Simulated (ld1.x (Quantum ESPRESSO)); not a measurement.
# Pseudopotential generation for Re: TM, PBE

Aim: build the potential from the settings below, then test how well it stands in for the atom: other configurations, scattering, ghost states and the plane-wave cutoff that it needs.

Program: ld1.x (Quantum ESPRESSO) 7.5. Reference atom: PBE, scalar-relativistic, spherical and spin-unpolarised. All values are calculated.

### 1 Starting point

The settings as typed:

```json
{
  "element": "rhenium (Re, Z = 75)",
  "type": "norm-conserving Troullier–Martins (Kleinman–Bylander form)",
  "frozen core": "[Xe] 4f14",
  "valence charge": "7",
  "reference configuration": "5d5 6s1 6p0 (charge +1)",
  "partial waves": "6s (bound): rc 2.60 bohr; 5d (bound): rc 2.60 bohr; 6p (bound, empty): rc 2.30 bohr",
  "local potential": "the p channel",
  "core correction": "a·sin(br)/r model core inside 1.35 bohr"
}
```

An earlier all-electron run gives the scale for the radii.

All-electron outer shells of the reference configuration (PBE, scalar-relativistic, ld1.x):

| shell | level (eV) | outermost node (bohr) | outermost maximum (bohr) |
| --- | --- | --- | --- |
| 5p | -54.81 | 0.56 | 1.06 |
| 4f | -50.07 | – | 0.41 |
| 5d | -12.94 | 0.62 | 1.41 |
| 6s | -12.68 | 1.24 | 2.48 |
| 6p | -6.97 | 1.47 | 3.22 |

### 2 Generation

Re.in

```
 &input
   title='Re', zed=75., rel=1, dft='PBE', iswitch=3,
   config='[Xe] 4f14 5d5 6s1 6p0',
   nld=3, rlderiv=2.85, eminld=-3.0, emaxld=5.0, deld=0.02
 /
 &inputp
   pseudotype=2, tm=.true., lloc=1,
   nlcc=.true., rcore=1.35,
   file_pseudopw='Re.UPF', file_wfcaegen='ae.wfc', file_wfcncgen='nc.wfc', file_beta='beta', file_chi='chi'
 /
3
6S  1  0   1.00   0.00  2.60  2.60  0.0
5D  3  2   5.00   0.00  2.60  2.60  0.0
6P  2  1   0.00   0.00  2.30  2.30  0.0
 &test
   configts(1)='5d5 6s1 6p0'
 /
```

Command:

```
$ ld1.x < Re.in > Re.out
```

What the program wrote to Re.out (without the banner and most projector matrices):

```text
     Program LD1 v.7.5
     --------------------------- All-electron run ----------------------------

     Re
     scalar relativistic calculation

     atomic number is 75.00
     dft =PBE   lsd =0 sic =0 latt =0  beta=0.20 tr2=1.0E-14
     Exchange-correlation= PBE
                           (   1   4   3   4   0   0   0)
     mesh =1275 r(mesh) = 100.23444 a.u. xmin = -7.00 dx = 0.01250
     1 Ry =  13.60569312 eV, c = 137.03599908

     n l     nl                  e(Ry)          e(Ha)          e(eV)
     1 0     1S 1( 2.00)     -5268.0511     -2634.0255    -71675.4861
     2 0     2S 1( 2.00)      -913.8382      -456.9191    -12433.4015
     2 1     2P 1( 6.00)      -797.4684      -398.7342    -10850.1103
     3 0     3S 1( 2.00)      -212.0093      -106.0047     -2884.5340
     3 1     3P 1( 6.00)      -177.7019       -88.8509     -2417.7570
     4 0     4S 1( 2.00)       -44.6958       -22.3479      -608.1178
     4 1     4P 1( 6.00)       -33.4451       -16.7226      -455.0443
     3 2     3D 1(10.00)      -138.8414       -69.4207     -1889.0341
     5 0     5S 1( 2.00)        -6.8371        -3.4186       -93.0240
     5 1     5P 1( 6.00)        -4.0285        -2.0143       -54.8106
     4 2     4D 1(10.00)       -19.3370        -9.6685      -263.0938
     4 3     4F 1(14.00)        -3.6800        -1.8400       -50.0695
     5 2     5D 1( 5.00)        -0.9512        -0.4756       -12.9417
     6 0     6S 1( 1.00)        -0.9322        -0.4661       -12.6830
     6 1     6P 1( 0.00)        -0.5122        -0.2561        -6.9684

     final scf error:  9.5E-15 reached in  28 iterations

     Etot =  -33383.784153 Ry,  -16691.892077 Ha, -454209.522475 eV

     Ekin =   36899.723347 Ry,   18449.861673 Ha,  502046.312178 eV
     Encl =  -82604.897468 Ry,  -41302.448734 Ha,-1123896.885411 eV
     Eh   =   12981.754074 Ry,    6490.877037 Ha,  176625.762128 eV
     Exc  =    -660.364106 Ry,    -330.182053 Ha,   -8984.711370 eV

     normalization and overlap integrals

     s(1S/1S) =  1.000000  <r> =   0.0180  <r2> =    0.0004  r(max) =   0.0112
     s(2S/2S) =  1.000000  <r> =   0.0762  <r2> =    0.0069  r(max) =   0.0644
     s(2P/2P) =  1.000000  <r> =   0.0683  <r2> =    0.0057  r(max) =   0.0527
     s(3S/3S) =  1.000000  <r> =   0.1974  <r2> =    0.0446  r(max) =   0.1818
     s(3P/3P) =  1.000000  <r> =   0.1979  <r2> =    0.0454  r(max) =   0.1795
     s(4S/4S) =  1.000000  <r> =   0.4405  <r2> =    0.2190  r(max) =   0.4148
     s(4P/4P) =  1.000000  <r> =   0.4686  <r2> =    0.2497  r(max) =   0.4306
     s(3D/3D) =  1.000000  <r> =   0.1792  <r2> =    0.0376  r(max) =   0.1470
     s(5S/5S) =  1.000000  <r> =   1.0360  <r2> =    1.2055  r(max) =   0.9347
     s(5P/5P) =  1.000000  <r> =   1.2080  <r2> =    1.6538  r(max) =   1.0592
     s(4D/4D) =  1.000000  <r> =   0.5000  <r2> =    0.2895  r(max) =   0.4415
     s(4F/4F) =  1.000000  <r> =   0.5805  <r2> =    0.4194  r(max) =   0.4148
     s(5D/5D) =  1.000000  <r> =   1.8513  <r2> =    4.0843  r(max) =   1.4120
     s(6S/6S) =  1.000000  <r> =   2.8653  <r2> =    9.2724  r(max) =   2.4781
     s(6P/6P) =  1.000000  <r> =   3.8207  <r2> =   16.5724  r(max) =   3.2220

     ------------------------ End of All-electron run ------------------------

     --------------------- Generating NC pseudopotential ---------------------

      Generating local pot.: lloc=1, matching radius rcloc =   2.3000

      Computing core charge for nlcc:

       r > 1.36 : true rho core
       r < 1.36 : rho core = a sin(br)/r    a=  10.26  b=   1.91

      Integrated core pseudo-charge :  10.23

      Wfc   6S  rcut= 2.605  Using Troullier-Martins method

      Wfc   5D  rcut= 2.605  Using Troullier-Martins method

     ------------------- End of pseudopotential generation -------------------

     [... the all-electron block is printed once more ...]


     Computing logarithmic derivative in   2.86132
     Computing logarithmic derivative in   2.86132
     Computing the partial wave expansion
     R is outside the sphere for l=    0 j= 0.00
       no projector for channel:   1
     R is outside the sphere for l=    2 j= 0.00

     ---------------------- Testing the pseudopotential ----------------------

     Re
     scalar relativistic calculation

     atomic number is 75.00   valence charge is  7.00
     dft =PBE   lsd =0 sic =0 latt =0  beta=0.20 tr2=1.0E-14
     mesh =1275 r(mesh) = 100.23444 xmin = -7.00 dx = 0.01250

     n l     nl             e AE (Ry)        e PS (Ry)    De AE-PS (Ry)
     3 2     5D   1( 5.00)       -0.95120       -0.95120        0.00000
     1 0     6S   1( 1.00)       -0.93218       -0.93219        0.00000
     2 1     6P   1( 0.00)       -0.51217       -0.51217       -0.00000

     eps = 2.3E-15  iter =  4

     Etot =  -33383.784153 Ry,  -16691.892077 Ha, -454209.522475 eV
     Etotps =   -35.289064 Ry,     -17.644532 Ha,    -480.132176 eV

     Ekin =      18.320913 Ry,       9.160457 Ha,     249.268725 eV
     Encl =     -29.754857 Ry,     -14.877429 Ha,    -404.835458 eV
     Ehrt =      16.116652 Ry,       8.058326 Ha,     219.278217 eV
     Ecxc =     -20.322519 Ry,     -10.161259 Ha,    -276.501955 eV
     (Ecc =     -14.088009 Ry,      -7.044005 Ha,    -191.677129 eV)
     Epseu=     -19.649253 Ry,      -9.824626 Ha,    -267.341706 eV

     ---------------------- End of pseudopotential test ----------------------
```

It took 2.9 s on 1 thread of Intel Xeon 6975P-C, shared host. (Generation and the later configuration tests together.)

Partial waves on a coarse radial grid (AE all-electron, PS pseudo):

```tsv
r (bohr)	5d AE	5d PS
0.130	0.2249	0.0030
0.260	-0.1803	0.0230
0.390	-0.3566	0.0726
0.520	-0.1989	0.1566
0.650	0.0718	0.2707
0.780	0.3280	0.4023
0.910	0.5267	0.5344
1.040	0.6626	0.6499
1.170	0.7446	0.7366
1.300	0.7845	0.7887
1.430	0.7940	0.8077
1.560	0.7822	0.7993
1.690	0.7564	0.7716
1.820	0.7217	0.7325
1.950	0.6819	0.6881
2.080	0.6395	0.6422
2.210	0.5962	0.5971
2.340	0.5533	0.5535
2.470	0.5115	0.5115
2.600	0.4713	0.4713
2.730	0.4331	0.4331
2.860	0.3970	0.3970
2.990	0.3632	0.3632
3.120	0.3316	0.3316
3.250	0.3022	0.3022
3.380	0.2750	0.2750
```

### 3 Testing the new file in other configurations

Re.test.in

```
 &input
   title='Re', zed=75., rel=1, dft='PBE', iswitch=2,
   config='[Xe] 4f14 5d5 6s1 6p0'
 /
 &test
   file_pseudo='Re.UPF', nconf=8,
   configts(1)='5d5 6s1 6p0',
   configts(2)='5d5 6s2 6p0',
   configts(3)='5d5 6s0 6p0',
   configts(4)='5d4 6s0 6p0',
   configts(5)='5d5 6s0 6p2',
   configts(6)='5d6 6s0 6p0',
   configts(7)='5d5.5 6s1.5 6p0',
   configts(8)='5d5 6s1.5 6p0'
 /
```

Command:

```
$ ld1.x < Re.test.in > Re.test.out
```

Re.test.out, the pseudopotential blocks:

```text
     ---------------------- Testing the pseudopotential ----------------------

     Re
     scalar relativistic calculation

     atomic number is 75.00   valence charge is  7.00
     dft =PBE   lsd =0 sic =0 latt =0  beta=0.20 tr2=1.0E-14
     mesh =1275 r(mesh) = 100.23444 xmin = -7.00 dx = 0.01250

     n l     nl             e AE (Ry)        e PS (Ry)    De AE-PS (Ry)
     3 2     5D   1( 5.00)       -0.95120       -0.95120        0.00000
     1 0     6S   1( 1.00)       -0.93218       -0.93219        0.00000
     2 1     6P   1( 0.00)       -0.51217       -0.51217       -0.00000

     eps = 4.0E-15  iter =  4

     Etot =  -33383.784153 Ry,  -16691.892077 Ha, -454209.522475 eV
     Etotps =   -35.289064 Ry,     -17.644532 Ha,    -480.132178 eV

     Ekin =      18.320913 Ry,       9.160457 Ha,     249.268725 eV
     Encl =     -29.754857 Ry,     -14.877429 Ha,    -404.835458 eV
     Ehrt =      16.116652 Ry,       8.058326 Ha,     219.278218 eV
     Ecxc =     -20.322519 Ry,     -10.161259 Ha,    -276.501955 eV
     (Ecc =     -14.088009 Ry,      -7.044005 Ha,    -191.677129 eV)
     Epseu=     -19.649253 Ry,      -9.824627 Ha,    -267.341708 eV

     ---------------------- End of pseudopotential test ----------------------

     ---------------------- Testing the pseudopotential ----------------------

     Re
     scalar relativistic calculation

     atomic number is 75.00   valence charge is  7.00
     dft =PBE   lsd =0 sic =0 latt =0  beta=0.20 tr2=1.0E-14
     mesh =1275 r(mesh) = 100.23444 xmin = -7.00 dx = 0.01250

     n l     nl             e AE (Ry)        e PS (Ry)    De AE-PS (Ry)
     3 2     5D   1( 5.00)       -0.39444       -0.39467        0.00023
     1 0     6S   1( 2.00)       -0.43681       -0.43563       -0.00118
     2 1     6P   1( 0.00)       -0.09693       -0.09701        0.00008

     eps = 6.6E-15  iter =  8

     Etot =  -33384.463864 Ry,  -16692.231932 Ha, -454218.770406 eV
     Etotps =   -35.968310 Ry,     -17.984155 Ha,    -489.373790 eV
     dEtot_ae =      -0.679710 Ry
     dEtot_ps =      -0.679246 Ry,   Delta E=      -0.000465 Ry

     Ekin =      17.817021 Ry,       8.908511 Ha,     242.412922 eV
     Encl =     -33.799348 Ry,     -16.899674 Ha,    -459.863562 eV
     Ehrt =      19.777976 Ry,       9.888988 Ha,     269.093077 eV
     Ecxc =     -20.695099 Ry,     -10.347549 Ha,    -281.571162 eV
     (Ecc =     -14.088009 Ry,      -7.044005 Ha,    -191.677129 eV)
     Epseu=     -19.068861 Ry,      -9.534430 Ha,    -259.445066 eV

     ---------------------- End of pseudopotential test ----------------------

     ---------------------- Testing the pseudopotential ----------------------

     Re
     scalar relativistic calculation

     atomic number is 75.00   valence charge is  7.00
     dft =PBE   lsd =0 sic =0 latt =0  beta=0.20 tr2=1.0E-14
     mesh =1275 r(mesh) = 100.23444 xmin = -7.00 dx = 0.01250

     n l     nl             e AE (Ry)        e PS (Ry)    De AE-PS (Ry)
     3 2     5D   1( 5.00)       -1.57405       -1.57630        0.00225
     1 0     6S   1( 0.00)       -1.47497       -1.47808        0.00311
     2 1     6P   1( 0.00)       -0.98431       -0.98706        0.00274

     eps = 3.1E-16  iter =  7

     Etot =  -33382.584513 Ry,  -16691.292256 Ha, -454193.200530 eV
     Etotps =   -34.087671 Ry,     -17.043835 Ha,    -463.786386 eV
     dEtot_ae =       1.199641 Ry
     dEtot_ps =       1.201394 Ry,   Delta E=      -0.001753 Ry

     Ekin =      18.768647 Ry,       9.384324 Ha,     255.360456 eV
     Encl =     -25.376861 Ry,     -12.688431 Ha,    -345.269785 eV
     Ehrt =      12.586051 Ry,       6.293025 Ha,     171.241941 eV
     Ecxc =     -19.908115 Ry,      -9.954057 Ha,    -270.863701 eV
     (Ecc =     -14.088009 Ry,      -7.044005 Ha,    -191.677129 eV)
     Epseu=     -20.157393 Ry,     -10.078696 Ha,    -274.255297 eV

     ---------------------- End of pseudopotential test ----------------------

     ---------------------- Testing the pseudopotential ----------------------

     Re
     scalar relativistic calculation

     atomic number is 75.00   valence charge is  7.00
     dft =PBE   lsd =0 sic =0 latt =0  beta=0.20 tr2=1.0E-14
     mesh =1275 r(mesh) = 100.23444 xmin = -7.00 dx = 0.01250

     n l     nl             e AE (Ry)        e PS (Ry)    De AE-PS (Ry)
     3 2     5D   1( 4.00)       -2.42984       -2.45542        0.02557  !
     1 0     6S   1( 0.00)       -2.16150       -2.17063        0.00913  !
     2 1     6P   1( 0.00)       -1.57807       -1.60790        0.02982  !

     eps = 1.3E-16  iter =  7

     Etot =  -33380.590613 Ry,  -16690.295307 Ha, -454166.072145 eV
     Etotps =   -32.080270 Ry,     -16.040135 Ha,    -436.474305 eV
     dEtot_ae =       3.193540 Ry
     dEtot_ps =       3.208794 Ry,   Delta E=      -0.015254 Ry

     Ekin =      16.304713 Ry,       8.152356 Ha,     221.836915 eV
     Encl =     -20.543341 Ry,     -10.271671 Ha,    -279.506396 eV
     Ehrt =       8.495487 Ry,       4.247744 Ha,     115.586994 eV
     Ecxc =     -18.950709 Ry,      -9.475354 Ha,    -257.837529 eV
     (Ecc =     -14.088009 Ry,      -7.044005 Ha,    -191.677129 eV)
     Epseu=     -17.386420 Ry,      -8.693210 Ha,    -236.554288 eV

     ---------------------- End of pseudopotential test ----------------------

     ---------------------- Testing the pseudopotential ----------------------

     Re
     scalar relativistic calculation

     atomic number is 75.00   valence charge is  7.00
     dft =PBE   lsd =0 sic =0 latt =0  beta=0.20 tr2=1.0E-14
     mesh =1275 r(mesh) = 100.23444 xmin = -7.00 dx = 0.01250

     n l     nl             e AE (Ry)        e PS (Ry)    De AE-PS (Ry)
     3 2     5D   1( 5.00)       -0.60560       -0.60781        0.00220
     1 0     6S   1( 0.00)       -0.58784       -0.58881        0.00096
     2 1     6P   1( 2.00)       -0.20409       -0.20419        0.00010

     eps = 7.2E-15  iter = 16

     Etot =  -33383.738092 Ry,  -16691.869046 Ha, -454208.895785 eV
     Etotps =   -35.242694 Ry,     -17.621347 Ha,    -479.501286 eV
     dEtot_ae =       0.046061 Ry
     dEtot_ps =       0.046370 Ry,   Delta E=      -0.000309 Ry

     Ekin =      18.747091 Ry,       9.373546 Ha,     255.067168 eV
     Encl =     -32.571591 Ry,     -16.285795 Ha,    -443.159066 eV
     Ehrt =      18.360820 Ry,       9.180410 Ha,     249.811688 eV
     Ecxc =     -20.465254 Ry,     -10.232627 Ha,    -278.443963 eV
     (Ecc =     -14.088009 Ry,      -7.044005 Ha,    -191.677129 eV)
     Epseu=     -19.313762 Ry,      -9.656881 Ha,    -262.777114 eV

     ---------------------- End of pseudopotential test ----------------------

     ---------------------- Testing the pseudopotential ----------------------

     Re
     scalar relativistic calculation

     atomic number is 75.00   valence charge is  7.00
     dft =PBE   lsd =0 sic =0 latt =0  beta=0.20 tr2=1.0E-14
     mesh =1275 r(mesh) = 100.23444 xmin = -7.00 dx = 0.01250

     n l     nl             e AE (Ry)        e PS (Ry)    De AE-PS (Ry)
     3 2     5D   1( 6.00)       -0.82340       -0.81416       -0.00924  !
     1 0     6S   1( 0.00)       -0.86352       -0.86564        0.00212
     2 1     6P   1( 0.00)       -0.47052       -0.47299        0.00247

     eps = 2.9E-16  iter =  9

     Etot =  -33383.773216 Ry,  -16691.886608 Ha, -454209.373661 eV
     Etotps =   -35.271770 Ry,     -17.635885 Ha,    -479.896874 eV
     dEtot_ae =       0.010938 Ry
     dEtot_ps =       0.017294 Ry,   Delta E=      -0.006357 Ry

     Ekin =      20.412709 Ry,      10.206355 Ha,     277.729057 eV
     Encl =     -29.976041 Ry,     -14.988021 Ha,    -407.844819 eV
     Ehrt =      16.912421 Ry,       8.456210 Ha,     230.105210 eV
     Ecxc =     -20.676418 Ry,     -10.338209 Ha,    -281.316998 eV
     (Ecc =     -14.088009 Ry,      -7.044005 Ha,    -191.677129 eV)
     Epseu=     -21.944440 Ry,     -10.972220 Ha,    -298.569323 eV

     ---------------------- End of pseudopotential test ----------------------

     ---------------------- Testing the pseudopotential ----------------------

     Re
     scalar relativistic calculation

     atomic number is 75.00   valence charge is  7.00
     dft =PBE   lsd =0 sic =0 latt =0  beta=0.20 tr2=1.0E-14
     mesh =1275 r(mesh) = 100.23444 xmin = -7.00 dx = 0.01250

     n l     nl             e AE (Ry)        e PS (Ry)    De AE-PS (Ry)
     3 2     5D   1( 5.50)       -0.34202       -0.33808       -0.00394
     1 0     6S   1( 1.50)       -0.41213       -0.41200       -0.00013
     2 1     6P   1( 0.00)       -0.08704       -0.08814        0.00110

     eps = 2.2E-15  iter = 10

     Etot =  -33384.435778 Ry,  -16692.217889 Ha, -454218.388283 eV
     Etotps =   -35.939429 Ry,     -17.969714 Ha,    -488.980838 eV
     dEtot_ae =      -0.651625 Ry
     dEtot_ps =      -0.650364 Ry,   Delta E=      -0.001260 Ry

     Ekin =      18.787584 Ry,       9.393792 Ha,     255.618108 eV
     Encl =     -33.883700 Ry,     -16.941850 Ha,    -461.011231 eV
     Ehrt =      20.114777 Ry,      10.057389 Ha,     273.675483 eV
     Ecxc =     -20.842368 Ry,     -10.421184 Ha,    -283.574867 eV
     (Ecc =     -14.088009 Ry,      -7.044005 Ha,    -191.677129 eV)
     Epseu=     -20.115721 Ry,     -10.057861 Ha,    -273.688331 eV

     ---------------------- End of pseudopotential test ----------------------

     ---------------------- Testing the pseudopotential ----------------------

     Re
     scalar relativistic calculation

     atomic number is 75.00   valence charge is  7.00
     dft =PBE   lsd =0 sic =0 latt =0  beta=0.20 tr2=1.0E-14
     mesh =1275 r(mesh) = 100.23444 xmin = -7.00 dx = 0.01250

     n l     nl             e AE (Ry)        e PS (Ry)    De AE-PS (Ry)
     3 2     5D   1( 5.00)       -0.66349       -0.66338       -0.00012
     1 0     6S   1( 1.50)       -0.67770       -0.67693       -0.00077
     2 1     6P   1( 0.00)       -0.29555       -0.29543       -0.00012

     eps = 1.7E-15  iter =  7

     Etot =  -33384.185965 Ry,  -16692.092983 Ha, -454214.989401 eV
     Etotps =   -35.690807 Ry,     -17.845404 Ha,    -485.598170 eV
     dEtot_ae =      -0.401812 Ry
     dEtot_ps =      -0.401743 Ry,   Delta E=      -0.000069 Ry

     Ekin =      18.073604 Ry,       9.036802 Ha,     245.903910 eV
     Encl =     -31.830508 Ry,     -15.915254 Ha,    -433.076126 eV
     Ehrt =      17.944635 Ry,       8.972317 Ha,     244.149191 eV
     Ecxc =     -20.515519 Ry,     -10.257760 Ha,    -279.127862 eV
     (Ecc =     -14.088009 Ry,      -7.044005 Ha,    -191.677129 eV)
     Epseu=     -19.363018 Ry,      -9.681509 Ha,    -263.447283 eV

     ---------------------- End of pseudopotential test ----------------------
```

Excitation and ionisation energies from 5d5 6s1 6p0, with the error of the potential.

```csv
valence configuration,charge,ΔE all-electron (eV),error AE − PS (meV)
5d5 6s2 6p0,0,-9.248,-6.3
5d5 6s0 6p0,+2,16.322,-24
5d4 6s0 6p0,+3,43.450,-208
5d5 6s0 6p2,0,0.627,-4.2
5d6 6s0 6p0,+1,0.149,-86
5d5.5 6s1.5 6p0,0,-8.866,-17
5d5 6s1.5 6p0,+0.5,-5.467,-0.9
```

### 4 Does it scatter like the atom?

Taken from the files of the generation run. The phase is arctan(r·u′/u) with u = r·R, unwrapped, with energies in Ry. A pole is an energy at which the radial function vanishes at the test radius. The pseudo phase is shifted by a multiple of π to meet the all-electron one at the reference energy. Levels narrower than the energy grid can be missing from the poles. The last column is the largest difference on the grid between −1 and +1 Ry.

| channel | radius (bohr) | reference (Ry) | poles AE | poles PS | window around the reference with phases within 0.05 rad (Ry) | largest difference near zero (rad) |
| --- | --- | --- | --- | --- | --- | --- |
| s | 2.86 | -0.93 | 0.69 | 0.70 | below 4.0 | 0.001 |
| p | 2.86 | -0.51 | 2.14 | 0.76, 3.93 | below -0.1 | 0.285 |
| d | 2.86 | -0.95 | -0.61, 4.66 | -0.59 | below 0.4 | 0.118 |

Phases (rad) along the scan:

```tsv
E (Ry)	p AE	p PS	d AE	d PS
-3.00	1.342	1.323	1.337	1.341
-2.52	1.306	1.290	1.303	1.308
-2.04	1.257	1.243	1.243	1.250
-1.56	1.180	1.166	1.087	1.099
-1.08	1.031	1.020	-0.398	-0.387
-0.60	0.649	0.648	-1.575	-1.567
-0.12	-0.384	-0.438	-1.743	-1.721
0.36	-1.110	-1.250	-1.862	-1.813
0.84	-1.355	-1.640	-2.032	-1.915
1.32	-1.468	-3.225	-2.441	-2.076
1.80	-1.535	-4.378	-3.525	-2.420
2.28	-1.584	-4.544	-4.228	-3.232
2.76	-1.625	-4.618	-4.461	-4.004
3.24	-1.666	-4.665	-4.569	-4.321
3.72	-1.711	-4.699	-4.634	-4.465
4.20	-1.771	-4.728	-4.678	-4.545
4.68	-1.867	-4.755	-4.714	-4.598
```

### 5 Plane-wave convergence, by spherical Bessel functions

A separate test, outside the generator: the pseudo-atom's Hamiltonian at the reference potential is diagonalised in spherical Bessel functions j_l(qr) that vanish at 20 bohr, with q² up to the cutoff.

All-electron valence levels (Ry): 6s -0.9322, 5d -0.9512, 6p -0.5122. The lowest levels of each channel (Ry) by cutoff; the last column sums, over occupied levels, occupation times the distance from the level at 400 Ry. A positive value at high cutoff is not a bound level.

```tsv
cutoff (Ry)	s #1	s #2	d #1	p #1	f #1	Σ f·Δε (mRy)
8	-4.5082	-0.9259	-0.4569	-0.4858	-0.0585	2477.8
12	-5.9732	-0.9290	-0.7178	-0.4911	-0.0585	1169.9
18	-6.3531	-0.9319	-0.9137	-0.5068	-0.0585	187.9
25	-6.3755	-0.9320	-0.9470	-0.5116	-0.0585	21.2
30	-6.3801	-0.9321	-0.9508	-0.5117	-0.0585	2.3
35	-6.3857	-0.9322	-0.9511	-0.5117	-0.0585	0.4
45	-6.3912	-0.9322	-0.9512	-0.5119	-0.0585	0.3
400	-6.3965	-0.9322	-0.9512	-0.5122	-0.0585	0.0
```

The sum stays within 10 mRy from 30 Ry and within 1 mRy from 35 Ry. The sum leaves out empty levels, which can need more. Ghost test: ghost state, bound below the all-electron valence or empty levels of the same l: s at -87.0 eV.

### 6 Outcome

| quantity | value |
| --- | --- |
| cutoffs for 10 and 1 mRy, occupied levels | 30 Ry and 35 Ry |
| bound ghosts | s at -87.03 eV |
| largest test error (AE − PS) | -208 meV, for 5d4 6s0 6p0 |
| largest phase difference near zero energy, channels read | 0.285 rad |

In words: A bound ghost (s) makes it unfit for use: electrons can fall into a state that the atom doesn't have. By total energies transferability is poor: the largest error is 208 meV on 43.5 eV, for 5d4 6s0 6p0. The potential is soft on the atom at that tolerance: the looser tolerance needs 30 Ry. The slowest occupied level is 5d: taken alone it needs 30 Ry to come within 1 mRy, against 18 Ry for 6s. Of the channels read, p scatters worst near zero energy, by up to 0.28 rad.
